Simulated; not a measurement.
# Si2SnB3: a trial structure relaxed, part 2 of 2

Aim: relax a trial structure of Si2SnB3 and see where it ends.

DFT PBE, scalar-relativistic, plane waves, PAW. Earlier steps stand in the parts before.

**4. Full relaxation**

The end of the coarse run is made exact in the group found at a tolerance of 0.06 Å and reduced to its primitive cell.

Contents of input.yaml:

```yaml
crystal:
  lattice:
    - [-2.6045071701, 2.6045071701, 3.7852170104]
    - [2.6045071701, -2.6045071701, 3.7852170104]
    - [2.6045071701, 2.6045071701, -3.7852170104]
  atoms:
    - { symbol: Si, position: [0.5, 0.0, 0.5] }
    - { symbol: Si, position: [0.0, 0.5, 0.5] }
    - { symbol: Sn, position: [0.0, 0.0, 0.0] }
    - { symbol: B, position: [0.75, 0.25, 0.5] }
    - { symbol: B, position: [0.25, 0.75, 0.5] }
    - { symbol: B, position: [0.5, 0.5, 0.0] }
basis:
  ecutwfc: 420
kpoints:
  mp_grid: { grid: [10, 10, 10] }
hamiltonian:
  xc: pbe
scf:
  occupations: { method: gaussian, width: 0.1 }
output:
  forces: true
  stress: true
  eigenvalues: true
relax:
  adjacent_minimum: "off"
  f_tol: 0.01
  max_steps: 80
  cell: { stress_tol: 0.05 }
```

Launch:

```sh
> dft run input.yaml --threads 1 --pin off --max-ram 2560MiB --backend cpu --events-out ev --progress --plain --runs-dir out
```

Output:

```text
Warning: RAYON_NUM_THREADS=1 ignored (pool sized by the plan → 1); use --threads N
Engine: dft, x86_64-unknown-linux-gnu
Pseudopotentials: kind: paw
Pseudopotential: Si, paw, valence charge 4, recommended cutoff 420 eV (normal), Si.paw
Pseudopotential: Sn, paw, valence charge 14, recommended cutoff 420 eV (normal), Sn.paw
Pseudopotential: B, paw, valence charge 3, recommended cutoff 420 eV (normal), B.paw
Functional definition: PBE
  parameter kappa = 0.804
  parameter beta = 0.06672455060314922
  exchange = pbe_x(kappa = kappa, mu = beta*pi^2/3)
  correlation = pbe_c(beta = beta)
Crystal: 6 atoms, lattice volume = 102.707 Å³
Basis set: ecut = 420 eV, 2005 PW (Γ), exchange–correlation on 72×72×72 points (8 copies of the dense FFT grid, shifted against one another)
Bands: 22, of which v1, the nominal top of the filled ones, is band 16 counted from 1 (15 counted from 0)
Symmetry: 16 space group operations
Space group: I4/mmm (ITA 139), of the structure as read, at distance tolerance 4.7e-5 Å
k-points: 102 of 1000
Non-local potential: Si, projectors of the file, l = 0: 2, l = 1: 2, l = 2: 2
Non-local potential: Sn, projectors of the file, l = 0: 2, l = 1: 2, l = 2: 2, l = 3: 2
Non-local potential: B, projectors of the file, l = 0: 2, l = 1: 2, l = 2: 1
PAW form: soft (Blöchl's): semilocal exchange-correlation on the pseudo side does not see the compensation charge
PAW one-centre angular grid: Si, 110 points (default); XC on 64 Gauss nodes
PAW one-centre angular grid: Sn, 590 points (default); XC on 64 Gauss nodes
PAW one-centre angular grid: B, 110 points (default); XC on 64 Gauss nodes
Initial density: superposition of atomic densities (neutral atoms: chi_scale 0, normalization atom), corrected by the library's trained network
Initial wavefunctions: pseudopotential atomic-orbital guess
Functional: x = pbe(κ = 0.804, μ = 0.2195149727645171), c = pbe(β = 0.06672455060314922)
SCF iter   1: F=—  HF=-7754.462492 eV  |F-HF|=—  |Δ(HF+E_count)|=         —  Δρ=3.66e-3  dr2=2.41e-2  ethr=1.77e-3  ⟨swp⟩=6.8  Hψ=12722  notcnv=0
preconditioner: auto → Kerker (q_TF=auto, 2.235 Å⁻¹)  [metal: Δε(μ)=0.015 eV  Ē_g=7.176 eV  σ=0.100 eV  W_gap=0.08  n_scr=14 (ndim 8)  ℏωp=16.8 eV  f_vac=0.000  D(μ)=2.75/eV (n_scr^D=14)]
SCF iter   2: F=—  HF=-7754.459117 eV  |F-HF|=—  |Δ(HF+E_count)|=   3.37e-3  Δρ=2.21e-3  dr2=7.59e-3  ethr=7.77e-5  ⟨swp⟩=1.3  Hψ=3388  notcnv=0
SCF iter   3: F=—  HF=-7754.458148 eV  |F-HF|=—  |Δ(HF+E_count)|=   9.69e-4  Δρ=8.56e-4  dr2=1.32e-3  ethr=2.45e-5  ⟨swp⟩=2.7  Hψ=3651  notcnv=0
SCF iter   4: F=—  HF=-7754.457864 eV  |F-HF|=—  |Δ(HF+E_count)|=   2.85e-4  Δρ=3.32e-4  dr2=1.22e-4  ethr=4.26e-6  ⟨swp⟩=2.8  Hψ=3754  notcnv=0
SCF iter   5: F=—  HF=-7754.457878 eV  |F-HF|=—  |Δ(HF+E_count)|=   1.41e-5  Δρ=1.15e-4  dr2=1.26e-5  ethr=3.92e-7  ⟨swp⟩=2.0  Hψ=3677  notcnv=0
SCF iter   6: F=—  HF=-7754.457863 eV  |F-HF|=—  |Δ(HF+E_count)|=   1.49e-5  Δρ=4.40e-5  dr2=3.27e-6  ethr=4.07e-8  ⟨swp⟩=2.0  Hψ=3451  notcnv=0
SCF iter   7: F=—  HF=-7754.457863 eV  |F-HF|=—  |Δ(HF+E_count)|=   9.51e-9  Δρ=1.22e-5  dr2=1.81e-7  ethr=1.05e-8  ⟨swp⟩=2.6  Hψ=3082  notcnv=0
SCF iter   8: F=-7754.457863 eV  HF=-7754.457863 eV  |F-HF|=1.15e-9  |Δ(HF+E_count)|=   1.36e-8  Δρ=1.50e-6  dr2=3.05e-9  ethr=3.23e-10  ⟨swp⟩=9.1  Hψ=11226  notcnv=0
SCF 1 converged in 8 iterations: F = -7754.457863 eV  dr2 = 3.05e-9
relax step   1: F+E_penalty+E_count = -7754.45786281 eV  Δ(F+E_penalty+E_count) = +0.000e0 eV  max|allowed force component| = 1.966e-17 eV/Å  Δτ_max = 0.0000 Å  P = -0.553 GPa  Ω = 102.707 Å³  (8 SCF iters, dr2 threshold 1.00e-7 eV, accepted)
Crystal: 6 atoms, lattice volume = 102.103 Å³
Basis set: ecut = 420 eV, 1989 PW (Γ), exchange–correlation on 72×72×72 points (8 copies of the dense FFT grid, shifted against one another)
Initial density: handed on by an earlier stage of this run
Initial wavefunctions: those handed on with the density
iter 1 solved again at ethr=1.88e-6 eV; its pass at ethr=3.10e-3 eV (dr2=5.82e-4 eV) is discarded
SCF iter   1: F=—  HF=-7754.459371 eV  |F-HF|=—  |Δ(HF+E_count)|=         —  Δρ=5.30e-4  dr2=6.05e-4  ethr=1.88e-6  ⟨swp⟩=2.0  Hψ=13038  notcnv=0
preconditioner: auto → Kerker (q_TF=auto, 2.237 Å⁻¹)  [metal: Δε(μ)=0.012 eV  Ē_g=7.189 eV  σ=0.100 eV  W_gap=0.07  n_scr=14 (ndim 8)  ℏωp=16.8 eV  f_vac=0.000  D(μ)=2.68/eV (n_scr^D=14)]
SCF iter   2: F=—  HF=-7754.459233 eV  |F-HF|=—  |Δ(HF+E_count)|=   1.38e-4  Δρ=2.48e-4  dr2=1.20e-4  ethr=1.88e-6  ⟨swp⟩=1.5  Hψ=2325  notcnv=0
SCF iter   3: F=—  HF=-7754.459188 eV  |F-HF|=—  |Δ(HF+E_count)|=   4.51e-5  Δρ=7.34e-5  dr2=1.21e-5  ethr=3.88e-7  ⟨swp⟩=2.6  Hψ=3246  notcnv=0
SCF iter   4: F=—  HF=-7754.459185 eV  |F-HF|=—  |Δ(HF+E_count)|=   2.70e-6  Δρ=2.33e-5  dr2=1.08e-6  ethr=3.90e-8  ⟨swp⟩=2.6  Hψ=3270  notcnv=0
SCF iter   5: F=-7754.459185 eV  HF=-7754.459185 eV  |F-HF|=2.41e-9  |Δ(HF+E_count)|=   9.64e-8  Δρ=7.52e-6  dr2=9.03e-8  ethr=1.94e-9  ⟨swp⟩=5.8  Hψ=9640  notcnv=0
SCF 2 converged in 5 iterations: F = -7754.459185 eV  dr2 = 9.03e-8
relax step   2: F+E_penalty+E_count = -7754.45918529 eV  Δ(F+E_penalty+E_count) = -1.322e-3 eV  max|allowed force component| = 5.782e-18 eV/Å  Δτ_max = 0.0000 Å  P = -0.104 GPa  Ω = 102.103 Å³  energy of the carried Pulay correction = +2.732e-4 eV  (5 SCF iters, dr2 threshold 6.00e-7 eV, accepted)
Crystal: 6 atoms, lattice volume = 102.064 Å³
iter 1 solved again at ethr=3.68e-7 eV; its pass at ethr=3.10e-3 eV (dr2=1.14e-4 eV) is discarded
SCF iter   1: F=—  HF=-7754.459392 eV  |F-HF|=—  |Δ(HF+E_count)|=         —  Δρ=2.36e-4  dr2=1.26e-4  ethr=3.68e-7  ⟨swp⟩=2.8  Hψ=13268  notcnv=0
preconditioner: auto → Kerker (q_TF=auto, 2.237 Å⁻¹)  [metal: Δε(μ)=0.012 eV  Ē_g=7.191 eV  σ=0.100 eV  W_gap=0.07  n_scr=14 (ndim 8)  ℏωp=16.8 eV  f_vac=0.000  D(μ)=2.67/eV (n_scr^D=14)]
SCF iter   2: F=—  HF=-7754.459355 eV  |F-HF|=—  |Δ(HF+E_count)|=   3.64e-5  Δρ=8.30e-5  dr2=9.73e-6  ethr=3.68e-7  ⟨swp⟩=2.1  Hψ=2643  notcnv=0
SCF iter   3: F=—  HF=-7754.459352 eV  |F-HF|=—  |Δ(HF+E_count)|=   2.87e-6  Δρ=3.13e-5  dr2=1.14e-6  ethr=3.14e-8  ⟨swp⟩=2.3  Hψ=3000  notcnv=0
SCF iter   4: F=-7754.459352 eV  HF=-7754.459352 eV  |F-HF|=2.67e-9  |Δ(HF+E_count)|=   2.96e-7  Δρ=5.83e-6  dr2=3.98e-8  ethr=1.17e-9  ⟨swp⟩=6.2  Hψ=9724  notcnv=0
SCF 3 converged in 4 iterations: F = -7754.459352 eV  dr2 = 3.98e-8
relax step   3: F+E_penalty+E_count = -7754.45935200 eV  Δ(F+E_penalty+E_count) = -1.667e-4 eV  max|allowed force component| = 6.939e-18 eV/Å  Δτ_max = 0.0000 Å  P = -0.017 GPa  Ω = 102.064 Å³  energy of the carried Pulay correction = +2.927e-4 eV  (4 SCF iters, dr2 threshold 3.63e-7 eV, accepted)
Crystal: 6 atoms, lattice volume = 102.117 Å³
iter 1 solved again at ethr=2.43e-7 eV; its pass at ethr=3.10e-3 eV (dr2=7.52e-5 eV) is discarded
SCF iter   1: F=—  HF=-7754.459410 eV  |F-HF|=—  |Δ(HF+E_count)|=         —  Δρ=1.97e-4  dr2=8.62e-5  ethr=2.43e-7  ⟨swp⟩=2.2  Hψ=13164  notcnv=0
preconditioner: auto → Kerker (q_TF=auto, 2.237 Å⁻¹)  [metal: Δε(μ)=0.010 eV  Ē_g=7.190 eV  σ=0.100 eV  W_gap=0.06  n_scr=14 (ndim 8)  ℏωp=16.8 eV  f_vac=0.000  D(μ)=2.66/eV (n_scr^D=14)]
SCF iter   2: F=—  HF=-7754.459386 eV  |F-HF|=—  |Δ(HF+E_count)|=   2.43e-5  Δρ=7.51e-5  dr2=7.21e-6  ethr=2.43e-7  ⟨swp⟩=2.1  Hψ=2676  notcnv=0
SCF iter   3: F=—  HF=-7754.459382 eV  |F-HF|=—  |Δ(HF+E_count)|=   4.09e-6  Δρ=3.00e-5  dr2=1.02e-6  ethr=2.33e-8  ⟨swp⟩=1.7  Hψ=2671  notcnv=0
SCF iter   4: F=-7754.459381 eV  HF=-7754.459381 eV  |F-HF|=9.47e-9  |Δ(HF+E_count)|=   2.63e-7  Δρ=4.81e-6  dr2=3.11e-8  ethr=1.74e-10  ⟨swp⟩=4.0  Hψ=10231  notcnv=0
SCF 4 converged in 4 iterations: F = -7754.459381 eV  dr2 = 3.11e-8
relax step   4: F+E_penalty+E_count = -7754.45938134 eV  Δ(F+E_penalty+E_count) = -2.934e-5 eV  max|allowed force component| = 2.082e-17 eV/Å  Δτ_max = 0.0000 Å  P = +0.007 GPa  Ω = 102.117 Å³  energy of the carried Pulay correction = +2.710e-4 eV  (4 SCF iters, dr2 threshold 5.39e-8 eV, accepted)
Initial wavefunctions: pseudopotential atomic-orbital guess (no wavefunctions were taken with the density)
iter 1 solved again at ethr=8.69e-7 eV; its pass at ethr=3.10e-3 eV (dr2=2.69e-4 eV) is discarded
SCF iter   1: F=—  HF=-7754.459106 eV  |F-HF|=—  |Δ(HF+E_count)|=         —  Δρ=9.94e-6  dr2=5.62e-8  ethr=8.69e-7  ⟨swp⟩=3.1  Hψ=17876  notcnv=0
eigensolver tolerance schedule: the retry pair's looser diagonalisation over-reported the residual by 4789.86 of it (diagonalisation noise at an unbounded share of the residual, at the tolerance the schedule requests for it); recorded, not acted on — ethr = c·dr2/N_el stays at c = 1.0e-1
preconditioner: auto → Kerker (q_TF=auto, 2.237 Å⁻¹)  [metal: Δε(μ)=0.012 eV  Ē_g=7.190 eV  σ=0.100 eV  W_gap=0.07  n_scr=14 (ndim 8)  ℏωp=16.8 eV  f_vac=0.000  D(μ)=2.66/eV (n_scr^D=14)]
SCF iter   2: F=—  HF=-7754.459096 eV  |F-HF|=—  |Δ(HF+E_count)|=   9.69e-6  Δρ=5.34e-6  dr2=1.55e-8  ethr=1.81e-10  ⟨swp⟩=3.3  Hψ=4971  notcnv=0
SCF iter   3: F=—  HF=-7754.459096 eV  |F-HF|=—  |Δ(HF+E_count)|=   1.47e-8  Δρ=2.22e-6  dr2=4.76e-9  ethr=4.98e-11  ⟨swp⟩=2.0  Hψ=3323  notcnv=0
SCF iter   4: F=—  HF=-7754.459096 eV  |F-HF|=—  |Δ(HF+E_count)|=   1.87e-9  Δρ=4.16e-7  dr2=2.39e-10  ethr=1.53e-11  ⟨swp⟩=2.4  Hψ=3164  notcnv=0
SCF iter   5: F=-7754.459096 eV  HF=-7754.459096 eV  |F-HF|=9.09e-12  |Δ(HF+E_count)|=  5.46e-11  Δρ=2.01e-7  dr2=3.74e-11  ethr=1.00e-12  ⟨swp⟩=5.5  Hψ=8289  notcnv=0
SCF 5 converged in 5 iterations: F = -7754.459096 eV  dr2 = 3.74e-11
relax step   5: F+E_penalty+E_count = -7754.45909648 eV  Δ(F+E_penalty+E_count) = +2.849e-4 eV  max|allowed force component| = 1.388e-17 eV/Å  Δτ_max = 0.0000 Å  P = +0.004 GPa  Ω = 102.117 Å³  stress off target by 5.94e-3 GPa  SCF on the basis re-selected at this cell (its energy is not comparable with the rows above)  (5 SCF iters)
basis re-selected at this cell: Δ(F+E_penalty+E_count) = +2.849e-4 eV, ΔP = -0.003 GPa vs the last step (what re-selecting the basis moved, of the pressure what is left beyond the Pulay correction that the steps carried, after the strain that the cell walked since its last selection, with what the two solves' SCF thresholds leave and, on support functions, any second-order correction that the steps lacked; it is no measure of the basis error at this ecutwfc). This SCF's stress stands 5.94e-3 GPa from its target on what of the cell is left free (relax.cell.stress_tol is 5.00e-2 GPa) and its largest allowed force component is 1.39e-17 eV/Å (relax.f_tol is 1.00e-2 eV/Å): within both
SCF converged after 5 iterations
Free energy (F): -7754.459096 eV
Harris-Foulkes:  -7754.459096 eV  (|F-HF|=9.09e-12)
Internal energy: -7754.445783 eV  (E = F + TS)
E sigma→0 (E₀):  -7754.452440 eV
Entropy (-TS):   -0.013313 eV (-2.219 meV/atom)
Fermi energy:    6.832635 eV
--- Per-component energies (eV) ---
  E_band       = -109.904817
  E_kinetic    = 390.372273
  E_local      = -1362.125520  (includes V_loc(G=0)·N_el)
  E_nonlocal   = 60.500041
  E_hartree    = 731.081213
  E_xc         = -581.508217
  E_vxc        = -293.631574  (∫ρ·V_xc dr)
  E_paw        = -5396.864608  (= ΣΔE_a)
  E_vpaw       = -367.182500  (= ΣTr[D̂ρ^β])
  E_aug_tail   = 0.000006  (compensation charges beyond the density's cutoff)
  E_ewald      = -1595.900971
  E_smearing   = -0.013313  (= −TS)
  E_closure    = 0.000000  (closes the sum)
  Σ components = -7754.459096   (vs F -7754.459096, Δ=0.00e0)
--- Forces (eV/Å), atoms counted from 1 ---
  atom   1  Si     0.00000000     0.00000000    -0.00000000
  atom   2  Si     0.00000000     0.00000000     0.00000000
  atom   3  Sn     0.00000000    -0.00000000    -0.00000000
  atom   4  B     -0.00000000     0.00000000    -0.00000000
  atom   5  B      0.00000000    -0.00000000     0.00000000
  atom   6  B     -0.00000000    -0.00000000     0.00000000
  max |Σ_I F_I| component: 3.47e-18 eV/Å
--- Stress (GPa, compression-positive) ---
        0.005941       0.000000       0.000000
        0.000000       0.005941      -0.000000
        0.000000      -0.000000       0.000017
  P = ⅓ Tr σ = 0.0040 GPa (0.040 kbar)
--- Band table (eV; the first three rows and the last of 102) ---
  k-point 0: bands = ["-14.7959", "-14.7625", "-14.7051", "-14.7051", "-14.6753", "-5.3138", "-1.0051", "-0.1401", "1.8214", "2.3799", "2.6400", "2.6400", "2.9855", "4.5068", "4.5068", "5.6801", "5.6801", "6.8288", "7.8876", "10.3191", "10.5529", "11.0207"]
  k-point 1: bands = ["-14.7947", "-14.7621", "-14.7053", "-14.7050", "-14.6754", "-5.2230", "-1.1963", "-0.1992", "1.1635", "2.4272", "2.4774", "3.0073", "3.4571", "4.6084", "4.7068", "5.2095", "5.8749", "7.4383", "8.1027", "10.1918", "10.5934", "10.8439"]
  k-point 2: bands = ["-14.7917", "-14.7611", "-14.7057", "-14.7046", "-14.6757", "-4.9555", "-1.5959", "-0.3432", "0.3050", "1.5532", "2.5574", "3.9226", "4.5687", "4.7014", "4.9148", "5.0668", "6.4074", "8.4425", "8.5105", "9.8898", "10.0609", "10.2895"]
  k-point 101: bands = ["-14.7977", "-14.7638", "-14.7034", "-14.7034", "-14.6747", "-4.0762", "-2.5464", "-1.5768", "1.1218", "1.3796", "1.3796", "3.2103", "4.4207", "5.9274", "5.9274", "7.7892", "7.7892", "7.8708", "8.6661", "9.9609", "9.9609", "10.1095"]
--- Relaxed structure (4 steps of the walk, 4 accepted, 1 SCFs on fresh bases) ---
  F+E_penalty+E_count = -7754.45909648 eV   max|allowed force component| = 1.388e-17 eV/Å   (the final SCF, on the basis selected at the relaxed cell)
  cell:  # Å, volume = 102.1169 Å³
    - [-2.6007861328296378, 2.6007861328296378, 3.774228548810804]
    - [2.6007861328296378, -2.6007861328296378, 3.774228548810804]
    - [2.6007861328296378, 2.6007861328296378, -3.774228548810804]
  atoms:
    - { symbol: Si, position: [0.5, 5.019178365725248e-35, 0.5] }
    - { symbol: Si, position: [3.205296367659625e-35, 0.5, 0.5] }
    - { symbol: Sn, position: [1.925678155578223e-37, 1.3287179273489743e-35, 1.3479747089047565e-35] }
    - { symbol: B, position: [0.7500000000000002, 0.25, 0.5000000000000001] }
    - { symbol: B, position: [0.25, 0.7500000000000002, 0.5000000000000001] }
    - { symbol: B, position: [0.5000000000000001, 0.5000000000000001, -4.0383998395727056e-35] }
```

Run time: 28 s. Hardware: 1 thread of AMD EPYC 9R45 (Zen 5), shared host; peak memory 0.55 GiB.

Step by step:

| step | E - E(step 1) (eV/cell) | largest force component (eV/Å) | pressure (GPa) | volume (Å³) |
| --- | --- | --- | --- | --- |
| 1 | 0.0000 | 0.0000 | -0.55 | 102.71 |
| 2 | -0.0013 | 0.0000 | -0.10 | 102.10 |
| 3 | -0.0015 | 0.0000 | -0.02 | 102.06 |
| 4 | -0.0015 | 0.0000 | 0.01 | 102.12 |
| 5 | -0.0012 | 0.0000 | 0.00 | 102.12 |

Step 1 is the start. Step 5 repeats the geometry before it on a plane-wave basis chosen anew for that cell, so its energy need not be comparable with the rows above.

Lengths and angles in the start's conventional setting:

|  | before | after | change |
| --- | --- | --- | --- |
| a (Å) | 5.209 | 5.202 | -0.1 % |
| b (Å) | 5.209 | 5.202 | -0.1 % |
| c (Å) | 7.570 | 7.548 | -0.3 % |
| volume (Å³/atom) | 17.12 | 17.02 | -0.6 % |
| shortest distance (Å) | 1.893 | 1.887 | -0.3 % |
| space group (0.01 Å) | I4/mmm | I4/mmm | same |

Forces and stress were held to the start's 16 operations: a distortion of lower symmetry was not tested.

**5. The same system, input altered**

Contents of input.yaml:

```yaml
crystal:
  lattice:
    - [-2.6007861328, 2.6007861328, 3.7742285488]
    - [2.6007861328, -2.6007861328, 3.7742285488]
    - [2.6007861328, 2.6007861328, -3.7742285488]
  atoms:
    - { symbol: si, position: [0.5, 0.0, 0.5] }
    - { symbol: Si, position: [0.0, 0.5, 0.5] }
    - { symbol: Sn, position: [0.0, 0.0, 0.0] }
    - { symbol: B, position: [0.75, 0.25, 0.5] }
    - { symbol: B, position: [0.25, 0.75, 0.5] }
    - { symbol: B, position: [0.5, 0.5, 0.0] }
basis:
  ecutwfc: 420
kpoints:
  mp_grid: { grid: [10, 10, 10] }
hamiltonian:
  xc: pbe
scf:
  occupations: { method: gaussian, width: 0.1 }
  max_iter: 60
output:
  forces: true
  eigenvalues: true
  stress: true
```

Launch:

```sh
> dft run input.yaml --threads 1 --pin off --max-ram 2560MiB --backend cpu --events-out ev --progress --plain --runs-dir out
```

Output:

```text
Error: YAML parse error: error: line 7 column 17: `si` is not an element symbol (H … Og, case-exact)
 --> <input>:7:17
  |
5 |     - [2.6007861328, 2.6007861328, -3.7742285488]
6 |   atoms:
7 |     - { symbol: si, position: [0.5, 0.0, 0.5] }
  |                 ^ `si` is not an element symbol (H … Og, case-exact)
8 |     - { symbol: Si, position: [0.0, 0.5, 0.5] }
9 |     - { symbol: Sn, position: [0.0, 0.0, 0.0] }
  |
```

It took 0.02 s on 1 thread of AMD EPYC 9R45 (Zen 5), shared host; peak memory 0.026 GiB.

**6. Diagnosis**

Nothing was computed: the input was turned down at the start. It says: «line 7 column 17: `si` is not an element symbol (H … Og, case-exact)»

One of the atoms is labelled with something that isn't a chemical symbol in the accepted spelling.

The cure: write the element's symbol correctly.

**7. Results**

What follows sums up all 2 parts. Changes of volume or cell count from the first structure of part 1.

| quantity | value |
| --- | --- |
| symmetry at the end (tolerance 0.05 Å) | space group I4/mmm (No. 139) |
| conventional cell | a = 5.202 Å, b = 5.202 Å, c = 7.548 Å, α = 90.00°, β = 90.00°, γ = 90.00° |
| volume | 17.02 Å³/atom |
| energy over the elements, grey Sn | +1.52 eV/atom |
| gap on the mesh | none (metal) |

In words: The space group I4/mmm (No. 139) is kept, and the volume per atom grows by 76.0 % from the first guess. The formation energy is positive, so the separate elements lie lower. No finished test with a distortion of lower symmetry is shown, so the end may be a saddle point.
